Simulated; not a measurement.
**SrAg3: a trial structure relaxed**

Where does SrAg3 go from the start given, Cu3Au (L1_2) type (Pm-3m, No. 221)?

Program: an electronic-structure code. Level of theory: DFT PBE, scalar-relativistic, plane waves, PAW. These are calculated values, not measurements.

1 further run of the same task is left out (it didn't finish).

### Step 1. The system as given

It takes space group Pm-3m (No. 221, cubic). The conventional cell has a = 4.468 Å, b = 4.468 Å, c = 4.468 Å, α = 90.00°, β = 90.00°, γ = 90.00°. Around Sr (site symmetry m-3m) lie 12 Ag at 3.16 Å. Ag (site symmetry 4/mmm) is surrounded by 4 Sr at 3.16 Å and 8 Ag at 3.16 Å.

Coordinates:

```
CELL_PARAMETERS angstrom
4.46752 0.00000 0.00000
0.00000 4.46752 0.00000
0.00000 0.00000 4.46752
ATOMIC_POSITIONS crystal
Sr 0.00000 0.00000 0.00000
Ag 0.00000 0.50000 0.50000
Ag 0.50000 0.00000 0.50000
Ag 0.50000 0.50000 0.00000
```

### Step 2. Quick check of gap, pressure and forces

Contents of input.yaml:

```yaml
crystal:
  lattice:
    - [4.4675168491, 0.0, 0.0]
    - [0.0, 4.4675168491, 0.0]
    - [0.0, 0.0, 4.4675168491]
  atoms:
    - { symbol: Sr, position: [0.0, 0.0, 0.0] }
    - { symbol: Ag, position: [0.0, 0.5, 0.5] }
    - { symbol: Ag, position: [0.5, 0.0, 0.5] }
    - { symbol: Ag, position: [0.5, 0.5, 0.0] }
basis:
  ecutwfc: 420
kpoints:
  mp_grid: { grid: [4, 4, 4] }
hamiltonian:
  xc: pbe
scf:
  occupations: { method: gaussian, width: 0.1 }
  lower_state_search: "off"
output:
  forces: true
  stress: true
  eigenvalues: true
```

On the command line:

```console
dft run input.yaml --threads 1 --pin off --max-ram 2560MiB --backend cpu --events-out ev --progress --plain --runs-dir out
```

The log of the run, shortened:

```text
Warning: RAYON_NUM_THREADS=1 ignored (pool sized by the plan → 1); use --threads N
[...]
Pseudopotentials: kind: paw
Pseudopotential: Sr, paw, valence charge 10, recommended cutoff 420 eV (normal), Sr.paw
Pseudopotential: Ag, paw, valence charge 19, recommended cutoff 420 eV (normal), Ag.paw
Functional definition: PBE
[...]
Crystal: 4 atoms, lattice volume = 89.166 Å³
Basis set: ecut = 420 eV, 1743 PW (Γ), exchange–correlation on 60×60×60 points (8 copies of the dense FFT grid, shifted against one another)
Bands: 41, of which v1, the nominal top of the filled ones, is band 34 counted from 1 (33 counted from 0)
Symmetry: 48 space group operations
Space group: Pm-3m (ITA 221), of the structure as read, at distance tolerance 4.5e-5 Å
[...]
SCF converged after 10 iterations
Free energy (F): -26315.896751 eV
[...]
E sigma→0 (E₀):  -26315.885854 eV
Entropy (-TS):   -0.021793 eV (-5.448 meV/atom)
Fermi energy:    13.055319 eV
[...]
--- Forces (eV/Å), atoms counted from 1 ---
  atom   1  Sr    -0.00000000    -0.00000000    -0.00000000
  atom   2  Ag     0.00000000     0.00000000     0.00000000
  atom   3  Ag     0.00000000    -0.00000000     0.00000000
  atom   4  Ag     0.00000000     0.00000000     0.00000000
[...]
--- Stress (GPa, compression-positive) ---
        3.238899      -0.000000       0.000000
       -0.000000       3.238899      -0.000000
        0.000000       0.000000       3.238899
  P = ⅓ Tr σ = 3.2389 GPa (32.389 kbar)
--- Band table (eV; the first three rows and the last of 10) ---
[...]
```

Run time: 2.4 s. Hardware: 1 thread of Arm Neoverse V1, shared host; peak memory 0.32 GiB.

The probe gives pressure 3.2 GPa, largest force 0.00 eV/Å, gap on this mesh none (metal). The gap decides the next run's mesh: 10×10×10 points.

### Step 3. The relaxation

input.yaml: that of step 2 with these lines changed.

```diff
@@ -13,3 +13,3 @@
 kpoints:
-  mp_grid: { grid: [4, 4, 4] }
+  mp_grid: { grid: [10, 10, 10] }
 hamiltonian:
@@ -18,3 +18,2 @@
   occupations: { method: gaussian, width: 0.1 }
-  lower_state_search: "off"
 output:
@@ -23 +22,6 @@
   eigenvalues: true
+relax:
+  adjacent_minimum: "off"
+  f_tol: 0.01
+  max_steps: 80
+  cell: { stress_tol: 0.05 }
```

On the command line:

```console
dft run input.yaml --threads 1 --pin off --max-ram 2560MiB --backend cpu --events-out ev --progress --plain --runs-dir out
```

The log of the run:

```text
Warning: RAYON_NUM_THREADS=1 ignored (pool sized by the plan → 1); use --threads N
Engine: dft, aarch64-unknown-linux-gnu
[... 4 set-up lines as earlier in the session ...]
  parameter kappa = 0.804
  parameter beta = 0.06672455060314922
  exchange = pbe_x(kappa = kappa, mu = beta*pi^2/3)
  correlation = pbe_c(beta = beta)
Crystal: 4 atoms, lattice volume = 89.166 Å³
Basis set: ecut = 420 eV, 1743 PW (Γ), exchange–correlation on 60×60×60 points (8 copies of the dense FFT grid, shifted against one another)
Bands: 41, of which v1, the nominal top of the filled ones, is band 34 counted from 1 (33 counted from 0)
[... 2 set-up lines as earlier in the session ...]
k-points: 56 of 1000
Non-local potential: Sr, projectors of the file, l = 0: 3, l = 1: 2, l = 2: 2
Non-local potential: Ag, projectors of the file, l = 0: 3, l = 1: 2, l = 2: 2, l = 3: 1
PAW form: soft (Blöchl's): semilocal exchange-correlation on the pseudo side does not see the compensation charge
PAW one-centre angular grid: Sr, 110 points (default); XC on 64 Gauss nodes
PAW one-centre angular grid: Ag, 590 points (default); XC on 64 Gauss nodes
Initial density: superposition of atomic densities (neutral atoms: chi_scale 0, normalization atom), corrected by the library's trained network
Initial wavefunctions: pseudopotential atomic-orbital guess
Functional: x = pbe(κ = 0.804, μ = 0.2195149727645171), c = pbe(β = 0.06672455060314922)
SCF iter   1: F=—  HF=-26315.989126 eV  |F-HF|=—  |Δ(HF+E_count)|=         —  Δρ=1.15e-3  dr2=1.86e-3  ethr=1.77e-3  ⟨swp⟩=7.8  Hψ=10291  notcnv=0  defer=1
preconditioner: auto → Kerker (q_TF=auto, 2.601 Å⁻¹)  [metal: Δε(μ)=0.069 eV  Ē_g=9.904 eV  σ=0.100 eV  W_gap=0.34  n_scr=26 (ndim 8)  ℏωp=25.2 eV  f_vac=0.000  D(μ)=1.51/eV (n_scr^D=6)]
SCF iter   2: F=—  HF=-26315.992678 eV  |F-HF|=—  |Δ(HF+E_count)|=   3.55e-3  Δρ=1.28e-3  dr2=1.63e-3  ethr=2.78e-6  ⟨swp⟩=3.6  Hψ=5424  notcnv=0  defer=1
SCF iter   3: F=—  HF=-26315.992421 eV  |F-HF|=—  |Δ(HF+E_count)|=   2.56e-4  Δρ=5.22e-4  dr2=2.90e-4  ethr=2.43e-6  ⟨swp⟩=2.2  Hψ=2918  notcnv=0  defer=1
SCF iter   4: F=—  HF=-26315.992374 eV  |F-HF|=—  |Δ(HF+E_count)|=   4.78e-5  Δρ=1.34e-4  dr2=1.92e-5  ethr=4.33e-7  ⟨swp⟩=2.0  Hψ=2852  notcnv=0  defer=1
SCF iter   5: F=—  HF=-26315.992244 eV  |F-HF|=—  |Δ(HF+E_count)|=   1.29e-4  Δρ=9.41e-5  dr2=9.52e-6  ethr=2.87e-8  ⟨swp⟩=2.0  Hψ=3084  notcnv=0  defer=1
SCF iter   6: F=—  HF=-26315.992243 eV  |F-HF|=—  |Δ(HF+E_count)|=   9.89e-7  Δρ=2.91e-5  dr2=1.86e-6  ethr=1.42e-8  ⟨swp⟩=2.5  Hψ=3309  notcnv=0  defer=1
SCF iter   7: F=—  HF=-26315.992243 eV  |F-HF|=—  |Δ(HF+E_count)|=   2.80e-7  Δρ=2.14e-5  dr2=8.13e-7  ethr=2.77e-9  ⟨swp⟩=2.0  Hψ=2341  notcnv=0  defer=1
SCF iter   8: F=—  HF=-26315.992243 eV  |F-HF|=—  |Δ(HF+E_count)|=   1.40e-7  Δρ=1.39e-5  dr2=3.37e-7  ethr=1.21e-9  ⟨swp⟩=1.2  Hψ=2198  notcnv=0  defer=1
SCF iter   9: F=-26315.992243 eV  HF=-26315.992243 eV  |F-HF|=8.56e-8  |Δ(HF+E_count)|=   7.14e-8  Δρ=7.33e-6  dr2=9.68e-8  ethr=1.49e-10  ⟨swp⟩=8.0  Hψ=9549  notcnv=0
SCF 1 converged in 9 iterations: F = -26315.992243 eV  dr2 = 9.68e-8
relax step   1: F+E_penalty+E_count = -26315.99224273 eV  Δ(F+E_penalty+E_count) = +0.000e0 eV  max|allowed force component| = 5.936e-29 eV/Å  Δτ_max = 0.0000 Å  P = +3.438 GPa  Ω = 89.166 Å³  (9 SCF iters, dr2 threshold 1.00e-7 eV, accepted)
Crystal: 4 atoms, lattice volume = 96.739 Å³
Basis set: ecut = 420 eV, 1863 PW (Γ), exchange–correlation on 60×60×60 points (8 copies of the dense FFT grid, shifted against one another)
Initial density: handed on by an earlier stage of this run
Initial wavefunctions: those handed on with the density
iter 1 solved again at ethr=2.58e-4 eV; its pass at ethr=3.10e-3 eV (dr2=1.73e-1 eV) is discarded
SCF iter   1: F=—  HF=-26316.104132 eV  |F-HF|=—  |Δ(HF+E_count)|=         —  Δρ=1.02e-2  dr2=1.77e-1  ethr=2.58e-4  ⟨swp⟩=1.0  Hψ=10143  notcnv=0
preconditioner: auto → Kerker (q_TF=auto, 2.566 Å⁻¹)  [metal: Δε(μ)=0.028 eV  Ē_g=9.750 eV  σ=0.100 eV  W_gap=0.15  n_scr=26 (ndim 8)  ℏωp=24.2 eV  f_vac=0.000  D(μ)=1.73/eV (n_scr^D=6)]
SCF iter   2: F=—  HF=-26316.064885 eV  |F-HF|=—  |Δ(HF+E_count)|=   3.92e-2  Δρ=3.88e-3  dr2=3.38e-2  ethr=2.58e-4  ⟨swp⟩=2.0  Hψ=3303  notcnv=0
SCF iter   3: F=—  HF=-26316.056766 eV  |F-HF|=—  |Δ(HF+E_count)|=   8.12e-3  Δρ=2.04e-3  dr2=1.06e-2  ethr=5.04e-5  ⟨swp⟩=1.4  Hψ=2398  notcnv=0
SCF iter   4: F=—  HF=-26316.053240 eV  |F-HF|=—  |Δ(HF+E_count)|=   3.53e-3  Δρ=6.11e-4  dr2=7.67e-4  ethr=1.58e-5  ⟨swp⟩=2.1  Hψ=3098  notcnv=0
SCF iter   5: F=—  HF=-26316.053006 eV  |F-HF|=—  |Δ(HF+E_count)|=   2.35e-4  Δρ=2.44e-4  dr2=7.05e-5  ethr=1.14e-6  ⟨swp⟩=2.1  Hψ=3503  notcnv=0
SCF iter   6: F=—  HF=-26316.052770 eV  |F-HF|=—  |Δ(HF+E_count)|=   2.36e-4  Δρ=6.14e-5  dr2=4.86e-6  ethr=1.05e-7  ⟨swp⟩=2.1  Hψ=3341  notcnv=0
SCF iter   7: F=-26316.052770 eV  HF=-26316.052770 eV  |F-HF|=4.79e-9  |Δ(HF+E_count)|=   3.48e-8  Δρ=1.20e-5  dr2=2.38e-7  ethr=5.97e-10  ⟨swp⟩=7.6  Hψ=11003  notcnv=0
SCF 2 converged in 7 iterations: F = -26316.052770 eV  dr2 = 2.38e-7
relax step   2: F+E_penalty+E_count = -26316.05276953 eV  Δ(F+E_penalty+E_count) = -6.053e-2 eV  max|allowed force component| = 2.090e-29 eV/Å  Δτ_max = 0.0000 Å  P = -0.479 GPa  Ω = 96.739 Å³  energy of the carried Pulay correction = -1.804e-3 eV  (7 SCF iters, dr2 threshold 4.00e-7 eV, accepted)
Crystal: 4 atoms, lattice volume = 95.744 Å³
iter 1 solved again at ethr=3.35e-6 eV; its pass at ethr=3.10e-3 eV (dr2=2.25e-3 eV) is discarded
SCF iter   1: F=—  HF=-26316.055702 eV  |F-HF|=—  |Δ(HF+E_count)|=         —  Δρ=1.28e-3  dr2=2.73e-3  ethr=3.35e-6  ⟨swp⟩=2.0  Hψ=9873  notcnv=0
preconditioner: auto → Kerker (q_TF=auto, 2.571 Å⁻¹)  [metal: Δε(μ)=0.041 eV  Ē_g=9.585 eV  σ=0.100 eV  W_gap=0.23  n_scr=26 (ndim 8)  ℏωp=24.3 eV  f_vac=0.000  D(μ)=1.65/eV (n_scr^D=6)]
SCF iter   2: F=—  HF=-26316.055108 eV  |F-HF|=—  |Δ(HF+E_count)|=   5.94e-4  Δρ=4.71e-4  dr2=4.70e-4  ethr=3.35e-6  ⟨swp⟩=2.1  Hψ=3138  notcnv=0
SCF iter   3: F=—  HF=-26316.054988 eV  |F-HF|=—  |Δ(HF+E_count)|=   1.20e-4  Δρ=2.48e-4  dr2=1.57e-4  ethr=7.02e-7  ⟨swp⟩=1.3  Hψ=2321  notcnv=0
SCF iter   4: F=—  HF=-26316.054716 eV  |F-HF|=—  |Δ(HF+E_count)|=   2.72e-4  Δρ=7.89e-5  dr2=1.20e-5  ethr=2.34e-7  ⟨swp⟩=2.1  Hψ=3165  notcnv=0
SCF iter   5: F=—  HF=-26316.054712 eV  |F-HF|=—  |Δ(HF+E_count)|=   3.87e-6  Δρ=3.61e-5  dr2=1.25e-6  ethr=1.79e-8  ⟨swp⟩=2.0  Hψ=3412  notcnv=0
SCF iter   6: F=-26316.054712 eV  HF=-26316.054712 eV  |F-HF|=2.46e-8  |Δ(HF+E_count)|=   1.56e-7  Δρ=7.39e-6  dr2=6.71e-8  ethr=5.97e-10  ⟨swp⟩=6.9  Hψ=9989  notcnv=0
SCF 3 converged in 6 iterations: F = -26316.054712 eV  dr2 = 6.71e-8
relax step   3: F+E_penalty+E_count = -26316.05471218 eV  Δ(F+E_penalty+E_count) = -1.943e-3 eV  max|allowed force component| = 1.660e-29 eV/Å  Δτ_max = 0.0000 Å  P = -0.068 GPa  Ω = 95.744 Å³  energy of the carried Pulay correction = -1.575e-3 eV  (6 SCF iters, dr2 threshold 4.00e-7 eV, accepted)
Crystal: 4 atoms, lattice volume = 95.591 Å³
iter 1 solved again at ethr=7.35e-8 eV; its pass at ethr=3.10e-3 eV (dr2=4.93e-5 eV) is discarded
SCF iter   1: F=—  HF=-26316.055027 eV  |F-HF|=—  |Δ(HF+E_count)|=         —  Δρ=1.96e-4  dr2=6.39e-5  ethr=7.35e-8  ⟨swp⟩=2.1  Hψ=9572  notcnv=0
preconditioner: auto → Kerker (q_TF=auto, 2.571 Å⁻¹)  [metal: Δε(μ)=0.031 eV  Ē_g=9.611 eV  σ=0.100 eV  W_gap=0.17  n_scr=26 (ndim 8)  ℏωp=24.3 eV  f_vac=0.000  D(μ)=1.66/eV (n_scr^D=6)]
SCF iter   2: F=—  HF=-26316.054798 eV  |F-HF|=—  |Δ(HF+E_count)|=   2.29e-4  Δρ=7.28e-5  dr2=1.15e-5  ethr=7.35e-8  ⟨swp⟩=2.0  Hψ=3087  notcnv=0
SCF iter   3: F=—  HF=-26316.054783 eV  |F-HF|=—  |Δ(HF+E_count)|=   1.48e-5  Δρ=3.79e-5  dr2=3.86e-6  ethr=1.71e-8  ⟨swp⟩=1.4  Hψ=2330  notcnv=0
SCF iter   4: F=—  HF=-26316.054782 eV  |F-HF|=—  |Δ(HF+E_count)|=   1.33e-6  Δρ=1.25e-5  dr2=3.19e-7  ethr=5.76e-9  ⟨swp⟩=2.1  Hψ=3090  notcnv=0
SCF iter   5: F=—  HF=-26316.054782 eV  |F-HF|=—  |Δ(HF+E_count)|=   1.05e-7  Δρ=5.92e-6  dr2=3.17e-8  ethr=4.76e-10  ⟨swp⟩=2.0  Hψ=3379  notcnv=0
SCF iter   6: F=-26316.054782 eV  HF=-26316.054782 eV  |F-HF|=6.66e-10  |Δ(HF+E_count)|=   3.83e-9  Δρ=1.15e-6  dr2=1.67e-9  ethr=1.74e-11  ⟨swp⟩=5.0  Hψ=8414  notcnv=0
SCF 4 converged in 6 iterations: F = -26316.054782 eV  dr2 = 1.67e-9
relax step   4: F+E_penalty+E_count = -26316.05478174 eV  Δ(F+E_penalty+E_count) = -6.956e-5 eV  max|allowed force component| = 9.532e-30 eV/Å  Δτ_max = 0.0000 Å  P = -0.002 GPa  Ω = 95.591 Å³  energy of the carried Pulay correction = -1.540e-3 eV  (6 SCF iters, dr2 threshold 1.17e-8 eV, accepted)
Basis set: ecut = 420 eV, 1863 PW (Γ), exchange–correlation on 64×64×64 points (8 copies of the dense FFT grid, shifted against one another)
Initial wavefunctions: pseudopotential atomic-orbital guess (no wavefunctions were taken with the density)
iter 1 solved again at ethr=3.71e-6 eV; its pass at ethr=3.10e-3 eV (dr2=2.49e-3 eV) is discarded
SCF iter   1: F=—  HF=-26316.055930 eV  |F-HF|=—  |Δ(HF+E_count)|=         —  Δρ=1.70e-4  dr2=3.48e-6  ethr=3.71e-6  ⟨swp⟩=3.4  Hψ=15616  notcnv=0
eigensolver tolerance schedule: the retry pair's looser diagonalisation over-reported the residual by 714.62 of it (diagonalisation noise at 5.98 of the residual, at the tolerance the schedule requests for it); recorded, not acted on — ethr = c·dr2/N_el stays at c = 1.0e-1
preconditioner: auto → Kerker (q_TF=auto, 2.571 Å⁻¹)  [metal: Δε(μ)=0.029 eV  Ē_g=9.614 eV  σ=0.100 eV  W_gap=0.16  n_scr=26 (ndim 8)  ℏωp=24.3 eV  f_vac=0.000  D(μ)=1.66/eV (n_scr^D=6)]
SCF iter   2: F=—  HF=-26316.056014 eV  |F-HF|=—  |Δ(HF+E_count)|=   8.44e-5  Δρ=8.38e-5  dr2=8.72e-7  ethr=5.19e-9  ⟨swp⟩=2.4  Hψ=4416  notcnv=0
SCF iter   3: F=—  HF=-26316.056031 eV  |F-HF|=—  |Δ(HF+E_count)|=   1.73e-5  Δρ=2.13e-5  dr2=5.70e-8  ethr=1.30e-9  ⟨swp⟩=2.5  Hψ=3987  notcnv=0
SCF iter   4: F=—  HF=-26316.056032 eV  |F-HF|=—  |Δ(HF+E_count)|=   9.02e-7  Δρ=1.33e-6  dr2=7.00e-10  ethr=8.51e-11  ⟨swp⟩=2.0  Hψ=4046  notcnv=0
SCF iter   5: F=—  HF=-26316.056032 eV  |F-HF|=—  |Δ(HF+E_count)|=   3.30e-9  Δρ=1.88e-7  dr2=4.06e-11  ethr=1.05e-12  ⟨swp⟩=2.1  Hψ=4162  notcnv=0
SCF iter   6: F=-26316.056032 eV  HF=-26316.056032 eV  |F-HF|=7.28e-12  |Δ(HF+E_count)|=  2.91e-11  Δρ=9.40e-8  dr2=1.31e-11  ethr=1.00e-12  ⟨swp⟩=5.3  Hψ=8171  notcnv=0
SCF 5 converged in 6 iterations: F = -26316.056032 eV  dr2 = 1.31e-11
relax step   5: F+E_penalty+E_count = -26316.05603240 eV  Δ(F+E_penalty+E_count) = -1.251e-3 eV  max|allowed force component| = 3.566e-29 eV/Å  Δτ_max = 0.0000 Å  P = -0.018 GPa  Ω = 95.591 Å³  stress off target by 1.76e-2 GPa  SCF on the basis re-selected at this cell (its energy is not comparable with the rows above)  (6 SCF iters)
basis re-selected at this cell: Δ(F+E_penalty+E_count) = -1.251e-3 eV, ΔP = -0.015 GPa vs the last step (what re-selecting the basis moved, of the pressure what is left beyond the Pulay correction that the steps carried, after the strain that the cell walked since its last selection, with what the two solves' SCF thresholds leave and, on support functions, any second-order correction that the steps lacked; it is no measure of the basis error at this ecutwfc). The dense FFT grid was sized anew with the basis: this SCF ran on 32×32×32 points, the steps before it on 30×30×30, so part of this shift can come from that change (see relax.cell in the input reference). This SCF's stress stands 1.76e-2 GPa from its target on what of the cell is left free (relax.cell.stress_tol is 5.00e-2 GPa) and its largest allowed force component is 3.57e-29 eV/Å (relax.f_tol is 1.00e-2 eV/Å): within both
SCF converged after 6 iterations
Free energy (F): -26316.056032 eV
Harris-Foulkes:  -26316.056032 eV  (|F-HF|=7.28e-12)
Internal energy: -26316.047745 eV  (E = F + TS)
E sigma→0 (E₀):  -26316.051889 eV
Entropy (-TS):   -0.008287 eV (-2.072 meV/atom)
Fermi energy:    12.007321 eV
--- Per-component energies (eV) ---
  E_band       = -1061.810184
  E_kinetic    = 1827.376411
  E_local      = -9090.228394  (includes V_loc(G=0)·N_el)
  E_nonlocal   = 442.300859
  E_hartree    = 3950.637022
  E_xc         = -726.726735
  E_vxc        = -864.845368  (∫ρ·V_xc dr)
  E_paw        = -14401.585973  (= ΣΔE_a)
  E_vpaw       = -1277.688374  (= ΣTr[D̂ρ^β])
  E_aug_tail   = 0.000947  (compensation charges beyond the density's cutoff)
  E_ewald      = -8317.821882
  E_smearing   = -0.008287  (= −TS)
  E_closure    = -0.000000  (closes the sum)
  Σ components = -26316.056032   (vs F -26316.056032, Δ=0.00e0)
--- Forces (eV/Å), atoms counted from 1 ---
  atom   1  Sr    -0.00000000    -0.00000000     0.00000000
  atom   2  Ag    -0.00000000    -0.00000000    -0.00000000
  atom   3  Ag     0.00000000     0.00000000     0.00000000
  atom   4  Ag     0.00000000    -0.00000000     0.00000000
  max |Σ_I F_I| component: 6.77e-29 eV/Å
--- Stress (GPa, compression-positive) ---
       -0.017624       0.000000       0.000000
        0.000000      -0.017624      -0.000000
        0.000000      -0.000000      -0.017624
  P = ⅓ Tr σ = -0.0176 GPa (-0.176 kbar)
--- Band table (eV; the first three rows and the last of 56) ---
  k-point 0: bands = ["-79.9481", "-79.9452", "-79.9452", "-43.4651", "-43.4651", "-43.4651", "-43.4603", "-43.4603", "-43.4603", "-43.3375", "-43.3375", "-43.3375", "-23.3139", "-5.3772", "-5.3772", "-5.3772", "6.1015", "6.7681", "6.7681", "6.8105", "6.8402", "6.8402", "6.8402", "7.6940", "7.6940", "7.6940", "8.2388", "8.2388", "8.3707", "8.6379", "8.6379", "8.6379", "13.5253", "13.5253", "13.9006", "13.9006", "13.9006", "17.1909", "17.1909", "17.1909", "19.2015"]
  k-point 1: bands = ["-79.9481", "-79.9453", "-79.9452", "-43.4650", "-43.4649", "-43.4649", "-43.4604", "-43.4604", "-43.4603", "-43.3376", "-43.3376", "-43.3376", "-23.3136", "-5.3862", "-5.3776", "-5.3776", "6.1926", "6.7941", "6.8069", "6.8409", "6.8559", "6.8710", "6.8710", "7.6772", "7.7039", "7.7039", "8.2161", "8.2402", "8.3471", "8.5776", "8.5776", "8.6380", "12.6727", "13.5437", "13.9105", "13.9105", "14.5700", "17.0707", "17.0707", "17.1777", "18.4940"]
  k-point 2: bands = ["-79.9479", "-79.9455", "-79.9452", "-43.4646", "-43.4645", "-43.4645", "-43.4606", "-43.4606", "-43.4603", "-43.3380", "-43.3377", "-43.3377", "-23.3129", "-5.4094", "-5.3785", "-5.3785", "6.4550", "6.8657", "6.9004", "6.9168", "6.9278", "6.9617", "6.9617", "7.6299", "7.7292", "7.7292", "8.1550", "8.2362", "8.2852", "8.4144", "8.4144", "8.6381", "11.5776", "13.5992", "13.9040", "13.9040", "15.2128", "16.9419", "16.9419", "17.1437", "17.4333"]
  k-point 55: bands = ["-79.9462", "-79.9462", "-79.9462", "-43.4734", "-43.4734", "-43.4734", "-43.4507", "-43.4507", "-43.4507", "-43.3613", "-43.3279", "-43.3279", "-23.3075", "-5.4318", "-5.4318", "-5.4318", "6.8007", "6.8479", "6.8479", "6.8479", "7.3946", "7.3946", "7.3946", "7.8304", "7.8304", "7.8528", "7.8528", "7.8528", "8.4738", "8.4738", "8.4738", "11.8367", "11.9634", "11.9634", "11.9634", "12.6855", "12.6855", "12.6855", "17.6319", "17.6319", "17.9837"]
--- Relaxed structure (4 steps of the walk, 4 accepted, 1 SCFs on fresh bases) ---
  F+E_penalty+E_count = -26316.05603240 eV   max|allowed force component| = 3.566e-29 eV/Å   (the final SCF, on the basis selected at the relaxed cell)
  cell:  # Å, volume = 95.5906 Å³
    - [4.572339455996748, 3.871921659028505e-34, -1.2919780043597708e-33]
    - [9.007734844061132e-34, 4.572339455996748, 0.0]
    - [-1.4203733339855864e-33, 0.0, 4.572339455996748]
  atoms:
    - { symbol: Sr, position: [-7.184938186154934e-36, 2.1891608536008477e-36, -8.981172732687286e-37] }
    - { symbol: Ag, position: [-2.1554814558691446e-35, 0.5, 0.5] }
    - { symbol: Ag, position: [0.5, 3.536336763501488e-36, 0.5] }
    - { symbol: Ag, position: [0.5, 0.5, -8.981172732752457e-37] }
```

It took 58 s on 1 thread of Arm Neoverse V1, shared host; peak memory 0.45 GiB.

Step by step:

| step | E - E(step 1) (eV/cell) | largest force component (eV/Å) | pressure (GPa) | volume (Å³) |
| --- | --- | --- | --- | --- |
| 1 | 0.0000 | 0.0000 | 3.44 | 89.17 |
| 2 | -0.0605 | 0.0000 | -0.48 | 96.74 |
| 3 | -0.0625 | 0.0000 | -0.07 | 95.74 |
| 4 | -0.0625 | 0.0000 | 0.00 | 95.59 |
| 5 | -0.0638 | 0.0000 | -0.02 | 95.59 |

Step 1 is the start. Step 5 repeats the geometry before it on a plane-wave basis chosen anew for that cell, so its energy need not be comparable with the rows above.

|  | before | after | change |
| --- | --- | --- | --- |
| a (Å) | 4.468 | 4.572 | +2.3 % |
| b (Å) | 4.468 | 4.572 | +2.3 % |
| c (Å) | 4.468 | 4.572 | +2.3 % |
| volume (Å³/atom) | 22.29 | 23.90 | +7.2 % |
| shortest distance (Å) | 3.159 | 3.233 | +2.3 % |
| space group (0.01 Å) | Pm-3m | Pm-3m | same |

Forces and stress were held to the start's 48 operations: a distortion of lower symmetry was not tested.

### Step 4. Changed: chi_scale 0.3

input.yaml: that of step 3 with these lines changed.

```diff
@@ -18,6 +18,7 @@
   occupations: { method: gaussian, width: 0.1 }
+  initial_density: { chi_scale: 0.3 }
 output:
   forces: true
+  eigenvalues: true
   stress: true
-  eigenvalues: true
 relax:
```

On the command line:

```console
dft run input.yaml --threads 1 --pin off --max-ram 2560MiB --backend cpu --events-out ev --progress --plain --runs-dir out
```

The log of the run, shortened:

```text
Warning: RAYON_NUM_THREADS=1 ignored (pool sized by the plan → 1); use --threads N
[...]
[... 4 set-up lines as earlier in the session ...]
[...]
Crystal: 4 atoms, lattice volume = 89.166 Å³
[...]
  cell:  # Å, volume = 95.5895 Å³
    - [4.572321601079865, -1.5567933717130158e-33, 1.917905236285622e-33]
    - [-1.5567933717130158e-33, 4.572321601079865, 0.0]
    - [1.7895099066598065e-33, 0.0, 4.572321601079865]
  atoms:
    - { symbol: Sr, position: [2.1554814558478482e-35, 1.2910435803265034e-36, -8.981172732687285e-37] }
    - { symbol: Ag, position: [-3.592469093085902e-35, 0.5, 0.5] }
    - { symbol: Ag, position: [0.5, 1.3415626769467813e-35, 0.5] }
    - { symbol: Ag, position: [0.5, 0.5, -8.981172732654526e-37] }
```

Wall time 64 s (1 thread of Arm Neoverse V1, shared host); peak memory 0.43 GiB.

```
    run     ending  energy change  pressure (GPa)  gap (eV)  force (eV/Å)  cycles  time
 step 3  converged              0             0.0      0.00          0.00       -  58 s
variant  converged   0.0 meV/atom             0.0      0.00          0.00       -  64 s
```

The changed start doesn't alter the result here (within 0.5 meV/atom).

(Part 1 of 3 ends here.)
